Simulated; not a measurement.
# Be2C3: one candidate structure, part 2 of 3

Where does Be2C3 go from the start given, corundum type (R-3c, No. 167)?

DFT PBE, scalar-relativistic, plane waves, PAW.

### 4 Relaxing cell and atoms

Input file input.yaml:

```yaml
crystal:
  lattice:
    - [2.5476647644, 1.4708949375, 3.2753601173]
    - [-2.5476647644, 1.4708949375, 3.2753601173]
    - [0.0, -2.941789875, 3.2753601173]
  atoms:
    - { symbol: Be, position: [0.8589689797, 0.8589689797, 0.8589689797] }
    - { symbol: Be, position: [0.6410310203, 0.6410310203, 0.6410310203] }
    - { symbol: Be, position: [0.1410310203, 0.1410310203, 0.1410310203] }
    - { symbol: Be, position: [0.3589689797, 0.3589689797, 0.3589689797] }
    - { symbol: C, position: [0.0698059347, 0.4301940653, 0.75] }
    - { symbol: C, position: [0.75, 0.0698059347, 0.4301940653] }
    - { symbol: C, position: [0.4301940653, 0.75, 0.0698059347] }
    - { symbol: C, position: [0.9301940653, 0.5698059347, 0.25] }
    - { symbol: C, position: [0.25, 0.9301940653, 0.5698059347] }
    - { symbol: C, position: [0.5698059347, 0.25, 0.9301940653] }
basis:
  ecutwfc: 420
kpoints:
  mp_grid: { grid: [12, 12, 12] }
hamiltonian:
  xc: pbe
scf:
  occupations: { method: gaussian, width: 0.1 }
output:
  forces: true
  stress: true
  eigenvalues: true
relax:
  adjacent_minimum: "off"
  f_tol: 0.01
  max_steps: 80
  cell: { stress_tol: 0.05 }
```

Launch:

```sh
$ dft run input.yaml --threads 1 --pin off --max-ram 2560MiB --backend cpu --events-out ev --progress --plain --runs-dir out
```

The program printed:

```text
Warning: RAYON_NUM_THREADS=1 ignored (pool sized by the plan → 1); use --threads N
Engine: dft, aarch64-unknown-linux-gnu
Pseudopotentials: kind: paw
Pseudopotential: Be, paw, valence charge 2, recommended cutoff 420 eV (normal), Be.paw
Pseudopotential: C, paw, valence charge 4, recommended cutoff 420 eV (normal), C.paw
Functional definition: PBE
  parameter kappa = 0.804
  parameter beta = 0.06672455060314922
  exchange = pbe_x(kappa = kappa, mu = beta*pi^2/3)
  correlation = pbe_c(beta = beta)
Crystal: 10 atoms, lattice volume = 73.643 Å³
Basis set: ecut = 420 eV, 1439 PW (Γ), exchange–correlation on 60×60×60 points (8 copies of the dense FFT grid, shifted against one another)
Bands: 26, of which v1, the nominal top of the filled ones, is band 16 counted from 1 (15 counted from 0)
Symmetry: 12 space group operations
Space group: R-3c (ITA 167), of the structure as read, at distance tolerance 4.2e-5 Å
k-points: 189 of 1728
Non-local potential: Be, projectors of the file, l = 0: 2, l = 1: 2, l = 2: 1
Non-local potential: C, projectors of the file, l = 0: 2, l = 1: 2, l = 2: 1
PAW form: soft (Blöchl's): semilocal exchange-correlation on the pseudo side does not see the compensation charge
PAW one-centre angular grid: Be, 110 points (default); XC on 64 Gauss nodes
PAW one-centre angular grid: C, 110 points (default); XC on 64 Gauss nodes
Initial density: superposition of atomic densities (neutral atoms: chi_scale 0, normalization atom), corrected by the library's trained network
Initial wavefunctions: pseudopotential atomic-orbital guess
Functional: x = pbe(κ = 0.804, μ = 0.2195149727645171), c = pbe(β = 0.06672455060314922)
SCF iter   1: F=—  HF=-1857.900562 eV  |F-HF|=—  |Δ(HF+E_count)|=         —  Δρ=6.07e-3  dr2=1.89e-2  ethr=1.77e-3  ⟨swp⟩=8.3  Hψ=27709  notcnv=0  defer=54
preconditioner: auto → Kerker (q_TF=auto, 2.374 Å⁻¹)  [metal: Δε(μ)=0.007 eV  Ē_g=9.754 eV  σ=0.100 eV  W_gap=0.04  n_scr=14 (ndim 8)  ℏωp=24.5 eV  f_vac=0.000  D(μ)=3.16/eV (n_scr^D=20)]
SCF iter   2: F=—  HF=-1857.897888 eV  |F-HF|=—  |Δ(HF+E_count)|=   2.67e-3  Δρ=3.33e-3  dr2=6.20e-3  ethr=5.92e-5  ⟨swp⟩=1.0  Hψ=6428  notcnv=0  defer=79
SCF iter   3: F=—  HF=-1857.897157 eV  |F-HF|=—  |Δ(HF+E_count)|=   7.31e-4  Δρ=5.33e-4  dr2=1.55e-4  ethr=1.94e-5  ⟨swp⟩=2.9  Hψ=7588  notcnv=0  defer=79
SCF iter   4: F=—  HF=-1857.897148 eV  |F-HF|=—  |Δ(HF+E_count)|=   9.41e-6  Δρ=2.12e-4  dr2=2.93e-5  ethr=4.83e-7  ⟨swp⟩=2.0  Hψ=7545  notcnv=0  defer=79
SCF iter   5: F=—  HF=-1857.897152 eV  |F-HF|=—  |Δ(HF+E_count)|=   4.41e-6  Δρ=2.87e-5  dr2=4.00e-7  ethr=9.14e-8  ⟨swp⟩=2.7  Hψ=7829  notcnv=0  defer=79
SCF iter   6: F=-1857.897152 eV  HF=-1857.897152 eV  |F-HF|=8.78e-10  |Δ(HF+E_count)|=   2.51e-8  Δρ=3.13e-6  dr2=4.35e-9  ethr=3.13e-10  ⟨swp⟩=8.8  Hψ=19720  notcnv=0
SCF 1 converged in 6 iterations: F = -1857.897152 eV  dr2 = 4.35e-9
relax step   1: F+E_penalty+E_count = -1857.89715205 eV  Δ(F+E_penalty+E_count) = +0.000e0 eV  max|allowed force component| = 2.340e-2 eV/Å  Δτ_max = 0.0000 Å  P = -0.055 GPa  Ω = 73.643 Å³  (6 SCF iters, dr2 threshold 1.00e-7 eV, accepted)
Crystal: 10 atoms, lattice volume = 73.677 Å³
Basis set: ecut = 420 eV, 1451 PW (Γ), exchange–correlation on 60×60×60 points (8 copies of the dense FFT grid, shifted against one another)
Initial density: handed on by an earlier stage of this run
Initial wavefunctions: those handed on with the density
iter 1 solved again at ethr=2.79e-8 eV; its pass at ethr=3.10e-3 eV (dr2=8.94e-6 eV) is discarded
SCF iter   1: F=—  HF=-1857.897278 eV  |F-HF|=—  |Δ(HF+E_count)|=         —  Δρ=1.33e-4  dr2=8.76e-6  ethr=2.79e-8  ⟨swp⟩=2.8  Hψ=25719  notcnv=0
preconditioner: auto → Kerker (q_TF=auto, 2.374 Å⁻¹)  [metal: Δε(μ)=0.012 eV  Ē_g=9.752 eV  σ=0.100 eV  W_gap=0.07  n_scr=14 (ndim 8)  ℏωp=24.5 eV  f_vac=0.000  D(μ)=3.19/eV (n_scr^D=20)]
SCF iter   2: F=—  HF=-1857.897281 eV  |F-HF|=—  |Δ(HF+E_count)|=   3.19e-6  Δρ=7.51e-5  dr2=2.73e-6  ethr=2.74e-8  ⟨swp⟩=1.3  Hψ=5521  notcnv=0
iter 3 did not close the SCF: its close was put off for the readings that it lacked (scf_convergence_deferred on its scf_iter line)
SCF iter   3: F=-1857.897281 eV  HF=-1857.897281 eV  |F-HF|=4.63e-9  |Δ(HF+E_count)|=   1.19e-7  Δρ=9.21e-6  dr2=4.59e-8  ethr=8.54e-9  ⟨swp⟩=2.7  Hψ=8171  notcnv=0
iter 4 did not close the SCF: its close was put off for the readings that it lacked (scf_convergence_deferred on its scf_iter line)
SCF iter   4: F=-1857.897281 eV  HF=-1857.897281 eV  |F-HF|=4.89e-10  |Δ(HF+E_count)|=   9.99e-9  Δρ=1.65e-6  dr2=1.09e-9  ethr=1.43e-10  ⟨swp⟩=2.3  Hψ=8013  notcnv=0
iter 5 did not close the SCF: its close was put off for the readings that it lacked (scf_convergence_deferred on its scf_iter line)
SCF iter   5: F=-1857.897281 eV  HF=-1857.897281 eV  |F-HF|=3.87e-12  |Δ(HF+E_count)|=  6.03e-10  Δρ=2.57e-7  dr2=4.88e-11  ethr=3.40e-12  ⟨swp⟩=2.3  Hψ=7897  notcnv=0
SCF iter   6: F=-1857.897281 eV  HF=-1857.897281 eV  |F-HF|=4.55e-13  |Δ(HF+E_count)|=  1.02e-11  Δρ=3.76e-8  dr2=8.47e-13  ethr=1.00e-12  ⟨swp⟩=1.0  Hψ=10584  notcnv=0
SCF 2 converged in 6 iterations: F = -1857.897281 eV  dr2 = 8.47e-13
relax step   2: F+E_penalty+E_count = -1857.89728126 eV  Δ(F+E_penalty+E_count) = -1.292e-4 eV  max|allowed force component| = 1.367e-2 eV/Å  Δτ_max = 0.0010 Å  P = -0.044 GPa  Ω = 73.677 Å³  energy of the carried Pulay correction = -8.316e-5 eV  (6 SCF iters, dr2 threshold 1.55e-7 eV, accepted)
Crystal: 10 atoms, lattice volume = 73.666 Å³
iter 1 solved again at ethr=2.57e-8 eV; its pass at ethr=3.10e-3 eV (dr2=8.22e-6 eV) is discarded
SCF iter   1: F=—  HF=-1857.897338 eV  |F-HF|=—  |Δ(HF+E_count)|=         —  Δρ=9.95e-5  dr2=8.24e-6  ethr=2.57e-8  ⟨swp⟩=2.2  Hψ=22884  notcnv=0
preconditioner: auto → Kerker (q_TF=auto, 2.374 Å⁻¹)  [metal: Δε(μ)=0.013 eV  Ē_g=9.753 eV  σ=0.100 eV  W_gap=0.07  n_scr=14 (ndim 8)  ℏωp=24.5 eV  f_vac=0.000  D(μ)=3.18/eV (n_scr^D=20)]
SCF iter   2: F=—  HF=-1857.897341 eV  |F-HF|=—  |Δ(HF+E_count)|=   2.51e-6  Δρ=5.23e-5  dr2=2.58e-6  ethr=2.57e-8  ⟨swp⟩=1.0  Hψ=4914  notcnv=0
iter 3 did not close the SCF: its close was put off for the readings that it lacked (scf_convergence_deferred on its scf_iter line)
SCF iter   3: F=-1857.897340 eV  HF=-1857.897340 eV  |F-HF|=1.93e-8  |Δ(HF+E_count)|=   9.28e-7  Δρ=8.10e-6  dr2=4.55e-8  ethr=8.07e-9  ⟨swp⟩=2.5  Hψ=7603  notcnv=0
iter 4 did not close the SCF: its close was put off for the readings that it lacked (scf_convergence_deferred on its scf_iter line)
SCF iter   4: F=-1857.897340 eV  HF=-1857.897340 eV  |F-HF|=2.34e-11  |Δ(HF+E_count)|=   1.23e-8  Δρ=1.12e-6  dr2=5.59e-10  ethr=1.42e-10  ⟨swp⟩=2.7  Hψ=7865  notcnv=0
iter 5 did not close the SCF: its close was put off for the readings that it lacked (scf_convergence_deferred on its scf_iter line)
SCF iter   5: F=-1857.897340 eV  HF=-1857.897340 eV  |F-HF|=2.50e-12  |Δ(HF+E_count)|=  1.03e-10  Δρ=2.21e-7  dr2=3.34e-11  ethr=1.75e-12  ⟨swp⟩=2.4  Hψ=7991  notcnv=0
SCF iter   6: F=-1857.897340 eV  HF=-1857.897340 eV  |F-HF|=4.55e-13  |Δ(HF+E_count)|=  7.50e-12  Δρ=3.22e-8  dr2=7.72e-13  ethr=1.00e-12  ⟨swp⟩=1.0  Hψ=10584  notcnv=0
SCF 3 converged in 6 iterations: F = -1857.897340 eV  dr2 = 7.72e-13
relax step   3: F+E_penalty+E_count = -1857.89733987 eV  Δ(F+E_penalty+E_count) = -5.861e-5 eV  max|allowed force component| = 9.399e-3 eV/Å  Δτ_max = 0.0003 Å  P = -0.028 GPa  Ω = 73.666 Å³  energy of the carried Pulay correction = -5.529e-5 eV  (6 SCF iters, dr2 threshold 4.61e-8 eV, accepted)
Crystal: 10 atoms, lattice volume = 73.672 Å³
iter 1 solved again at ethr=1.33e-7 eV; its pass at ethr=3.10e-3 eV (dr2=4.26e-5 eV) is discarded
SCF iter   1: F=—  HF=-1857.897344 eV  |F-HF|=—  |Δ(HF+E_count)|=         —  Δρ=2.46e-4  dr2=4.33e-5  ethr=1.33e-7  ⟨swp⟩=1.0  Hψ=21682  notcnv=0
preconditioner: auto → Kerker (q_TF=auto, 2.374 Å⁻¹)  [metal: Δε(μ)=0.013 eV  Ē_g=9.752 eV  σ=0.100 eV  W_gap=0.07  n_scr=14 (ndim 8)  ℏωp=24.5 eV  f_vac=0.000  D(μ)=3.18/eV (n_scr^D=20)]
SCF iter   2: F=—  HF=-1857.897339 eV  |F-HF|=—  |Δ(HF+E_count)|=   5.02e-6  Δρ=1.31e-4  dr2=1.36e-5  ethr=1.33e-7  ⟨swp⟩=1.0  Hψ=4914  notcnv=0
SCF iter   3: F=—  HF=-1857.897334 eV  |F-HF|=—  |Δ(HF+E_count)|=   4.52e-6  Δρ=1.77e-5  dr2=1.88e-7  ethr=4.26e-8  ⟨swp⟩=2.4  Hψ=7511  notcnv=0
iter 4 did not close the SCF: its close was put off for the readings that it lacked (scf_convergence_deferred on its scf_iter line)
SCF iter   4: F=-1857.897334 eV  HF=-1857.897334 eV  |F-HF|=3.04e-10  |Δ(HF+E_count)|=   4.86e-8  Δρ=2.04e-6  dr2=1.75e-9  ethr=5.86e-10  ⟨swp⟩=2.3  Hψ=7670  notcnv=0
iter 5 did not close the SCF: its close was put off for the readings that it lacked (scf_convergence_deferred on its scf_iter line)
SCF iter   5: F=-1857.897334 eV  HF=-1857.897334 eV  |F-HF|=8.87e-12  |Δ(HF+E_count)|=  3.85e-10  Δρ=4.29e-7  dr2=1.36e-10  ethr=5.48e-12  ⟨swp⟩=2.0  Hψ=7873  notcnv=0
SCF iter   6: F=-1857.897334 eV  HF=-1857.897334 eV  |F-HF|=6.82e-13  |Δ(HF+E_count)|=  1.25e-11  Δρ=6.56e-8  dr2=2.52e-12  ethr=1.00e-12  ⟨swp⟩=1.0  Hψ=10618  notcnv=0
SCF 4 converged in 6 iterations: F = -1857.897334 eV  dr2 = 2.52e-12
relax step   4: F+E_penalty+E_count = -1857.89733443 eV  Δ(F+E_penalty+E_count) = +5.440e-6 eV  max|allowed force component| = 5.048e-3 eV/Å  Δτ_max = 0.0011 Å  P = -0.043 GPa  Ω = 73.672 Å³  energy of the carried Pulay correction = -7.052e-5 eV  (6 SCF iters, dr2 threshold 1.47e-8 eV, accepted)
Crystal: 10 atoms, lattice volume = 73.653 Å³
iter 1 solved again at ethr=6.91e-9 eV; its pass at ethr=3.10e-3 eV (dr2=2.21e-6 eV) is discarded
SCF iter   1: F=—  HF=-1857.897387 eV  |F-HF|=—  |Δ(HF+E_count)|=         —  Δρ=7.19e-5  dr2=2.21e-6  ethr=6.91e-9  ⟨swp⟩=2.1  Hψ=23693  notcnv=0
preconditioner: auto → Kerker (q_TF=auto, 2.374 Å⁻¹)  [metal: Δε(μ)=0.014 eV  Ē_g=9.754 eV  σ=0.100 eV  W_gap=0.08  n_scr=14 (ndim 8)  ℏωp=24.5 eV  f_vac=0.000  D(μ)=3.18/eV (n_scr^D=20)]
SCF iter   2: F=—  HF=-1857.897394 eV  |F-HF|=—  |Δ(HF+E_count)|=   6.46e-6  Δρ=4.10e-5  dr2=7.59e-7  ethr=6.91e-9  ⟨swp⟩=1.0  Hψ=4914  notcnv=0
iter 3 did not close the SCF: its close was put off for the readings that it lacked (scf_convergence_deferred on its scf_iter line)
SCF iter   3: F=-1857.897394 eV  HF=-1857.897394 eV  |F-HF|=2.32e-10  |Δ(HF+E_count)|=   1.44e-7  Δρ=4.00e-6  dr2=7.08e-9  ethr=2.37e-9  ⟨swp⟩=2.0  Hψ=7846  notcnv=0
iter 4 did not close the SCF: its close was put off for the readings that it lacked (scf_convergence_deferred on its scf_iter line)
SCF iter   4: F=-1857.897394 eV  HF=-1857.897394 eV  |F-HF|=5.62e-11  |Δ(HF+E_count)|=  5.58e-10  Δρ=7.58e-7  dr2=3.22e-10  ethr=2.21e-11  ⟨swp⟩=1.0  Hψ=4983  notcnv=0
iter 5 did not close the SCF: its close was put off for the readings that it lacked (scf_convergence_deferred on its scf_iter line)
SCF iter   5: F=-1857.897394 eV  HF=-1857.897394 eV  |F-HF|=4.09e-12  |Δ(HF+E_count)|=  7.32e-11  Δρ=1.29e-7  dr2=6.28e-12  ethr=1.01e-12  ⟨swp⟩=2.0  Hψ=7954  notcnv=0
SCF iter   6: F=-1857.897394 eV  HF=-1857.897394 eV  |F-HF|=2.27e-13  |Δ(HF+E_count)|=  4.09e-12  Δρ=1.62e-8  dr2=1.39e-13  ethr=1.00e-12  ⟨swp⟩=1.0  Hψ=10584  notcnv=0
SCF 5 converged in 6 iterations: F = -1857.897394 eV  dr2 = 1.39e-13
relax step   5: F+E_penalty+E_count = -1857.89739376 eV  Δ(F+E_penalty+E_count) = -5.933e-5 eV  max|allowed force component| = 1.660e-3 eV/Å  Δτ_max = 0.0006 Å  P = -0.009 GPa  Ω = 73.653 Å³  energy of the carried Pulay correction = -2.515e-5 eV  (6 SCF iters, dr2 threshold 1.55e-8 eV, accepted)
Initial wavefunctions: pseudopotential atomic-orbital guess (no wavefunctions were taken with the density)
iter 1 solved again at ethr=9.90e-7 eV; its pass at ethr=3.10e-3 eV (dr2=3.17e-4 eV) is discarded
SCF iter   1: F=—  HF=-1857.897372 eV  |F-HF|=—  |Δ(HF+E_count)|=         —  Δρ=5.73e-6  dr2=3.00e-9  ethr=9.90e-7  ⟨swp⟩=2.0  Hψ=37066  notcnv=0
eigensolver tolerance schedule: the retry pair's looser diagonalisation over-reported the residual by 105544.91 of it (diagonalisation noise at an unbounded share of the residual, at the tolerance the schedule requests for it); recorded, not acted on — ethr = c·dr2/N_el stays at c = 1.0e-1
SCF iter   2: F=—  HF=-1857.897378 eV  |F-HF|=—  |Δ(HF+E_count)|=   6.44e-6  Δρ=3.08e-6  dr2=7.43e-10  ethr=9.38e-12  ⟨swp⟩=3.0  Hψ=11002  notcnv=0
SCF iter   3: F=—  HF=-1857.897378 eV  |F-HF|=—  |Δ(HF+E_count)|=   5.20e-9  Δρ=1.36e-6  dr2=1.53e-10  ethr=2.32e-12  ⟨swp⟩=2.0  Hψ=7950  notcnv=0
iter 4 did not close the SCF: its close was put off for the readings that it lacked (scf_convergence_deferred on its scf_iter line)
SCF iter   4: F=-1857.897378 eV  HF=-1857.897378 eV  |F-HF|=2.27e-13  |Δ(HF+E_count)|=   1.22e-9  Δρ=5.55e-8  dr2=7.98e-13  ethr=1.00e-12  ⟨swp⟩=2.0  Hψ=7826  notcnv=0
iter 5 did not close the SCF: its close was put off for the readings that it lacked (scf_convergence_deferred on its scf_iter line)
SCF iter   5: F=-1857.897378 eV  HF=-1857.897378 eV  |F-HF|=4.55e-13  |Δ(HF+E_count)|=  4.55e-13  Δρ=1.70e-8  dr2=9.85e-14  ethr=1.00e-12  ⟨swp⟩=1.0  Hψ=4914  notcnv=0
iter 6 did not close the SCF: its close was put off for the readings that it lacked (scf_convergence_deferred on its scf_iter line)
SCF iter   6: F=-1857.897378 eV  HF=-1857.897378 eV  |F-HF|=4.55e-13  |Δ(HF+E_count)|=    0.00e0  Δρ=9.25e-9  dr2=2.79e-14  ethr=1.00e-12  ⟨swp⟩=1.0  Hψ=4914  notcnv=0
iter 7 did not close the SCF: its close was put off for the readings that it lacked (scf_convergence_deferred on its scf_iter line)
SCF iter   7: F=-1857.897378 eV  HF=-1857.897378 eV  |F-HF|=4.55e-13  |Δ(HF+E_count)|=    0.00e0  Δρ=4.24e-9  dr2=5.66e-15  ethr=1.00e-12  ⟨swp⟩=1.0  Hψ=4914  notcnv=0
SCF iter   8: F=-1857.897378 eV  HF=-1857.897378 eV  |F-HF|=2.27e-13  |Δ(HF+E_count)|=  2.27e-13  Δρ=1.34e-9  dr2=5.43e-16  ethr=1.00e-12  ⟨swp⟩=1.0  Hψ=10584  notcnv=0
SCF 6 converged in 8 iterations: F = -1857.897378 eV  dr2 = 5.43e-16
relax step   6: F+E_penalty+E_count = -1857.89737839 eV  Δ(F+E_penalty+E_count) = +1.537e-5 eV  max|allowed force component| = 1.689e-3 eV/Å  Δτ_max = 0.0000 Å  P = -0.009 GPa  Ω = 73.653 Å³  stress off target by 4.20e-2 GPa  SCF on the basis re-selected at this cell (its energy is not comparable with the rows above)  (8 SCF iters)
basis re-selected at this cell: Δ(F+E_penalty+E_count) = +1.537e-5 eV, ΔP = -0.000 GPa vs the last step (what re-selecting the basis moved, of the pressure what is left beyond the Pulay correction that the steps carried, after the strain that the cell walked since its last selection, with what the two solves' SCF thresholds leave and, on support functions, any second-order correction that the steps lacked; it is no measure of the basis error at this ecutwfc). This SCF's stress stands 4.20e-2 GPa from its target on what of the cell is left free (relax.cell.stress_tol is 5.00e-2 GPa) and its largest allowed force component is 1.69e-3 eV/Å (relax.f_tol is 1.00e-2 eV/Å): within both
SCF converged after 8 iterations
Free energy (F): -1857.897378 eV
Harris-Foulkes:  -1857.897378 eV  (|F-HF|=2.27e-13)
Internal energy: -1857.881470 eV  (E = F + TS)
E sigma→0 (E₀):  -1857.889424 eV
Entropy (-TS):   -0.015908 eV (-1.591 meV/atom)
Fermi energy:    8.378369 eV
--- Per-component energies (eV) ---
  E_band       = 75.112955
  E_kinetic    = 576.609053
  E_local      = -386.085231  (includes V_loc(G=0)·N_el)
  E_nonlocal   = 187.128291
  E_hartree    = 81.398116
  E_xc         = -359.112244
  E_vxc        = -429.480083  (∫ρ·V_xc dr)
  E_paw        = -826.111578  (= ΣΔE_a)
  E_vpaw       = -35.855327  (= ΣTr[D̂ρ^β])
  E_aug_tail   = 0.000020  (compensation charges beyond the density's cutoff)
  E_ewald      = -1131.707897
  E_smearing   = -0.015908  (= −TS)
  E_closure    = 0.000000  (closes the sum)
  Σ components = -1857.897378   (vs F -1857.897378, Δ=0.00e0)
--- Forces (eV/Å), atoms counted from 1 ---
  atom   1  Be    -0.00000000     0.00000000    -0.00168941
  atom   2  Be    -0.00000000     0.00000000     0.00168941
  atom   3  Be     0.00000000    -0.00000000     0.00168941
  atom   4  Be     0.00000000    -0.00000000    -0.00168941
  atom   5  C      0.00027403     0.00000000     0.00000000
  atom   6  C     -0.00013702     0.00023732     0.00000000
  atom   7  C     -0.00013702    -0.00023732     0.00000000
  atom   8  C     -0.00027403     0.00000000     0.00000000
  atom   9  C      0.00013702    -0.00023732     0.00000000
  atom  10  C      0.00013702     0.00023732    -0.00000000
  max |Σ_I F_I| component: 1.47e-16 eV/Å
--- Stress (GPa, compression-positive) ---
        0.007698       0.000000      -0.000000
       -0.000000       0.007698      -0.000000
       -0.000000      -0.000000      -0.041953
  P = ⅓ Tr σ = -0.0089 GPa (-0.089 kbar)
--- Band table (eV; the first three rows and the last of 189) ---
  k-point 0: bands = ["-7.1676", "-1.8875", "-1.8875", "-0.9104", "-0.9104", "1.2300", "2.6430", "2.6430", "3.1374", "3.3028", "3.9648", "3.9648", "4.2163", "4.7277", "7.1075", "8.2313", "8.2313", "9.2947", "9.2947", "12.5688", "12.5688", "12.5958", "12.5958", "13.9998", "16.2700", "19.3841"]
  k-point 1: bands = ["-7.1204", "-2.2110", "-1.9078", "-0.8188", "-0.8013", "1.2445", "2.4434", "2.6300", "3.2082", "3.2784", "3.6300", "4.2868", "4.5037", "5.1163", "7.2043", "7.8674", "7.9374", "9.5026", "9.5515", "12.0331", "12.4873", "12.5872", "12.9189", "13.9177", "16.4393", "19.3162"]
  k-point 2: bands = ["-6.9789", "-2.8561", "-1.9371", "-0.7375", "-0.5824", "1.1989", "2.1509", "2.5972", "3.1304", "3.1510", "3.7637", "4.7949", "5.2242", "5.7547", "7.2420", "7.3347", "7.5034", "9.8266", "9.9169", "11.3407", "12.2695", "12.5367", "12.9722", "13.6723", "16.8951", "19.1063"]
  k-point 188: bands = ["-4.4893", "-4.4893", "-2.1652", "-2.1652", "-2.1652", "-2.1652", "1.9554", "1.9554", "5.5803", "5.5803", "5.5803", "5.5803", "7.6274", "7.6274", "9.2996", "9.2996", "9.2996", "9.2996", "10.7639", "10.7639", "10.7639", "10.7639", "10.8211", "10.8211", "17.7645", "17.7645"]
--- Relaxed structure (5 steps of the walk, 5 accepted, 1 SCFs on fresh bases) ---
  F+E_penalty+E_count = -1857.89737839 eV   max|allowed force component| = 1.689e-3 eV/Å   (the final SCF, on the basis selected at the relaxed cell)
  cell:  # Å, volume = 73.6535 Å³
    - [2.546344844699127, 1.4701328815366568, 3.279202947382019]
    - [-2.546344844699127, 1.4701328815366568, 3.279202947382019]
    - [2.1938667288900212e-34, -2.940265763073313, 3.279202947382019]
  atoms:
    - { symbol: Be, position: [0.8588508901027089, 0.8588508901027089, 0.8588508901027089] }
    - { symbol: Be, position: [0.6411491098972911, 0.6411491098972911, 0.6411491098972912] }
    - { symbol: Be, position: [0.14114910989729107, 0.14114910989729107, 0.14114910989729107] }
    - { symbol: Be, position: [0.358850890102709, 0.358850890102709, 0.35885089010270904] }
    - { symbol: C, position: [0.0694393797985769, 0.4305606202014231, 0.75] }
    - { symbol: C, position: [0.75, 0.0694393797985769, 0.4305606202014231] }
    - { symbol: C, position: [0.4305606202014231, 0.75, 0.0694393797985769] }
    - { symbol: C, position: [0.9305606202014232, 0.5694393797985768, 0.24999999999999994] }
    - { symbol: C, position: [0.24999999999999994, 0.9305606202014232, 0.5694393797985768] }
    - { symbol: C, position: [0.5694393797985768, 0.25, 0.9305606202014232] }
```

It took 2.4 min on 1 thread of Arm Neoverse V1, shared host; peak memory 0.54 GiB.

The steps of the relaxation:

```csv
step,E - E(step 1) (eV/cell),largest force component (eV/Å),pressure (GPa),volume (Å³)
1,0.0000,0.0234,-0.05,73.64
2,-0.0001,0.0137,-0.04,73.68
3,-0.0002,0.0094,-0.03,73.67
4,-0.0002,0.0050,-0.04,73.67
5,-0.0002,0.0017,-0.01,73.65
6,-0.0002,0.0017,-0.01,73.65
```

Step 1 is the start. Step 6 repeats the geometry before it on a plane-wave basis chosen anew for that cell, so its energy need not be comparable with the rows above.

Lengths and angles in the start's conventional setting:

|  | before | after | change |
| --- | --- | --- | --- |
| a (Å) | 5.095 | 5.093 | -0.1 % |
| b (Å) | 5.095 | 5.093 | -0.1 % |
| c (Å) | 9.826 | 9.838 | +0.1 % |
| volume (Å³/atom) | 7.36 | 7.37 | 0.0 % |
| shortest distance (Å) | 1.824 | 1.825 | 0.0 % |
| space group (0.01 Å) | R-3c | R-3c | same |

The run keeps the 12 symmetry operations of the start, so it could not have lowered the symmetry.

(Part 2 of 3 ends here.)
